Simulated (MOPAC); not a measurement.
# C8H8 (cubane): PM6-DH+

What is the vertical ionisation energy of C8H8 (cubane) at PM6-DH+? 

The calculation is run with MOPAC 23.2.5.

5 further runs of the same task are left out: 5 set aside as unsound or not needed.

### Step 1. The system as given

C8H8 has 16 atoms, charge 0, and is taken as a singlet. SMILES: `C12C3C4C1C1C2C3C41`. Geometry: optimised at PM6-DH+.

Some bond lengths: C1–C2 1.571 Å, C2–C3 1.572 Å, C1–C4 1.571 Å, C3–C4 1.571 Å, C4–C5 1.571 Å, C1–C6 1.571 Å, C5–C6 1.571 Å, C2–C7 1.571 Å, C6–C7 1.571 Å, C3–C8 1.571 Å, C5–C8 1.571 Å, C7–C8 1.571 Å, C1–H9 1.069 Å, C2–H10 1.069 Å, C3–H11 1.069 Å, C4–H12 1.069 Å. Some angles: C1–C2–C3 90.0°, C1–C2–C7 90.0°, C3–C2–C7 90.0°, C2–C1–C4 90.0°, C2–C1–C6 90.0°, C4–C1–C6 90.0°, C2–C3–C4 90.0°, C2–C3–C8 90.0°, C4–C3–C8 90.0°, C1–C4–C3 90.0°.

### Step 2. The harmonic vibrations at PM6-DH+

c8h8.mop

```
THERMO FORCE PM6-DH+ AUX(PRECISION=6) THREADS=1
frequencies of C8H8
C12C3C4C1C1C2C3C41
C      0.159976 1    -0.049133 1    -1.352652 1
C     -0.660393 1    -1.084729 1    -0.501794 1
C      0.501735 1    -1.137186 1     0.554796 1
C      1.322111 1    -0.101606 1    -0.296135 1
C      0.654215 1     1.079198 1     0.497100 1
C     -0.507875 1     1.131676 1    -0.559400 1
C     -1.328276 1     0.096065 1     0.291421 1
C     -0.166156 1     0.043597 1     1.347982 1
H      0.287998 1    -0.085541 1    -2.413498 1
H     -1.176741 1    -1.934740 1    -0.894059 1
H      0.898181 1    -2.028526 1     0.992375 1
H      2.363128 1    -0.179293 1    -0.527046 1
H      1.170693 1     1.929185 1     0.889484 1
H     -0.904505 1     2.022794 1    -0.997193 1
H     -2.369352 1     0.173712 1     0.522173 1
H     -0.294291 1     0.080066 1     2.408806 1
```

Run with:

```sh
$ mopac c8h8.mop
```

c8h8.out:

```text
MOPAC v23.2.5
PM6-DH+ CALCULATION RESULTS
[...]
           Empirical Formula: C8 H8  =    16 atoms
      MOLECULAR POINT GROUP   :   Oh
[...]
 DIPOLE           X         Y         Z       TOTAL
 POINT-CHG.    -0.000     0.000     0.000     0.000
 HYBRID         0.000    -0.000    -0.000     0.000
 SUM            0.000    -0.000    -0.000     0.000
          GRADIENT NORM =   0.13316
[...]
          ZERO POINT ENERGY      80.219 KCAL/MOL
[...]
 FREQUENCY           526.39         C  1 -- C  3          +3.9% ( 68.7%)    100.0%
[...]
 FREQUENCY           692.06         C  1 -- C  7          +5.6% ( 89.6%)      8.7%
[...]
 FREQUENCY          2780.47         C  4 -- H 12         +33.3% ( 59.8%)    100.0%
[...]
 FREQUENCY          2781.76         C  6 -- H 14         +11.6% ( 35.4%)    100.0%
[...]
 FREQUENCY          2782.00         C  5 -- H 13         +32.3% ( 58.9%)    100.0%
[...]
 FREQUENCY          2794.54         C  8 -- H 16         +11.4% ( 35.2%)    100.0%
[...]
   TEMP. (K)   PARTITION FUNCTION   H.O.F.    ENTHALPY  HEAT CAPACITY ENTROPY
                                   KCAL/MOL   CAL/MOLE    CAL/K/MOL  CAL/K/MOL
 298.00  VIB.     0.1604D+01                  1053.8350    14.5126     4.4749
         ROT.     0.5866D+04                   888.2803     2.9808    20.2236
         INT.     0.9407D+04                  1942.1153    17.4934    24.6985
         TRA.     0.1028D+28                  1480.4672     4.9680    39.8370
         TOT.                      105.731    3422.5825    22.4614    64.5355
 200.00  VIB.     0.1089D+01                   164.1925     4.2929     0.9906
         ROT.     0.3225D+04                   596.1613     2.9808    19.0349
[...]
           FORCE CONSTANT IN CARTESIAN COORDINATES (Millidynes/A)
    ATOM   CHEMICAL       X               Y               Z
   NUMBER   SYMBOL  FORCE CONSTANT  FORCE CONSTANT  FORCE CONSTANT
      1       C        6.759830        6.760064        6.759922
      2       C        6.760047        6.759893        6.759876
      3       C        6.759876        6.759985        6.759956
      4       C        6.760002        6.759813        6.760001
      5       C        6.760047        6.759893        6.759876
      6       C        6.759876        6.759985        6.759956
      7       C        6.760002        6.759813        6.760001
      8       C        6.759830        6.760064        6.759922
      9       H        1.829486        1.829666        1.829556
     10       H        1.829653        1.829534        1.829521
[...]
 * JOB ENDED NORMALLY *
[...]
```

Run time: 0.08 s. Hardware: 1 thread of Arm Neoverse V1, shared host.

### Step 3. The doublet cation: the energy at PM6-DH+

input.mop

```
PM6-DH+ UHF 1SCF DISP CHARGE=1 DOUBLET AUX(PRECISION=9) THREADS=1


C      0.159976 1    -0.049133 1    -1.352652 1
C     -0.660393 1    -1.084729 1    -0.501794 1
C      0.501735 1    -1.137186 1     0.554796 1
C      1.322111 1    -0.101606 1    -0.296135 1
C      0.654215 1     1.079198 1     0.497100 1
C     -0.507875 1     1.131676 1    -0.559400 1
C     -1.328276 1     0.096065 1     0.291421 1
C     -0.166156 1     0.043597 1     1.347982 1
H      0.287998 1    -0.085541 1    -2.413498 1
H     -1.176741 1    -1.934740 1    -0.894059 1
H      0.898181 1    -2.028526 1     0.992375 1
H      2.363128 1    -0.179293 1    -0.527046 1
H      1.170693 1     1.929185 1     0.889484 1
H     -0.904505 1     2.022794 1    -0.997193 1
H     -2.369352 1     0.173712 1     0.522173 1
H     -0.294291 1     0.080066 1     2.408806 1
```

Run with:

```sh
$ mopac input.mop
```

input.out, cut to the lines that bear on the results:

```text
MOPAC v23.2.5
PM6-DH+ CALCULATION RESULTS
[...]
           Empirical Formula: C8 H8  =    16 atoms
      MOLECULAR POINT GROUP   :   Oh
[...]
     SCF FIELD WAS ACHIEVED
[...]
                              SUM =        339.66622 KCAL/MOL = FINAL HEAT OF FORMATION
          TOTAL ENERGY            =      -1074.18269 EV
          ELECTRONIC ENERGY       =      -5549.49751 EV
          CORE-CORE REPULSION     =       4475.31481 EV
          COSMO AREA              =        132.24 SQUARE ANGSTROMS
          COSMO VOLUME            =        127.82 CUBIC ANGSTROMS
          IONIZATION POTENTIAL    =         16.457905 EV
          ALPHA SOMO LUMO (EV)    =        -16.511 -3.349
          BETA  SOMO LUMO (EV)    =        -16.458 -9.780
          NO. OF ALPHA ELECTRONS  =         20
          NO. OF BETA  ELECTRONS  =         19
          MOLECULAR WEIGHT        =        104.1512         POINT GROUP:  Oh
[...]
                             CARTESIAN COORDINATES
   1    C        0.159976000    -0.049133000    -1.352652000
[...]
              NET ATOMIC CHARGES AND DIPOLE CONTRIBUTIONS
  ATOM NO.   TYPE          CHARGE      No. of ELECS.   s-Pop       p-Pop
    1          C          -0.088337        4.0883     1.13552     2.95282
    2          C          -0.091085        4.0911     1.14654     2.94455
    3          C          -0.091095        4.0911     1.14750     2.94360
    4          C          -0.091097        4.0911     1.14766     2.94344
    5          C          -0.091139        4.0911     1.14649     2.94465
    6          C          -0.091058        4.0911     1.14751     2.94355
    7          C          -0.091009        4.0910     1.14776     2.94325
    8          C          -0.088301        4.0883     1.13553     2.95278
    9          H           0.250330        0.7497     0.74967
   10          H           0.206524        0.7935     0.79348
   11          H           0.202738        0.7973     0.79726
   12          H           0.201952        0.7980     0.79805
[...]
 DIPOLE           X         Y         Z       TOTAL
 POINT-CHG.    -0.001    -0.000    -0.000     0.001
 HYBRID        -0.002    -0.000    -0.000     0.002
 SUM           -0.003    -0.000    -0.000     0.003
[...]
                    (S**2)  =    0.754474
[...]
 * JOB ENDED NORMALLY *
[...]
```

Wall time 0.06 s (1 thread of Arm Neoverse V1, shared host).

### Step 4. What came out

Level: PM6-DH+.

```
                                          quantity           value
                 run 2, PM6-DH+: heat of formation  105.7 kcal/mol
                      doublet cation: total energy    -39.47549 Eh
        doublet cation: HOMO energy (over α and β)       -16.46 eV
        doublet cation: LUMO energy (over α and β)        -9.78 eV
                 doublet cation: dispersion energy    -3.38 kJ/mol
                 doublet cation: heat of formation  339.7 kcal/mol
                              doublet cation: ⟨S²⟩           0.754
vertical ionisation energy (to the doublet cation)       10.144 eV
```

What this shows: Removing an electron at fixed nuclei costs 10.14 eV (979 kJ/mol).
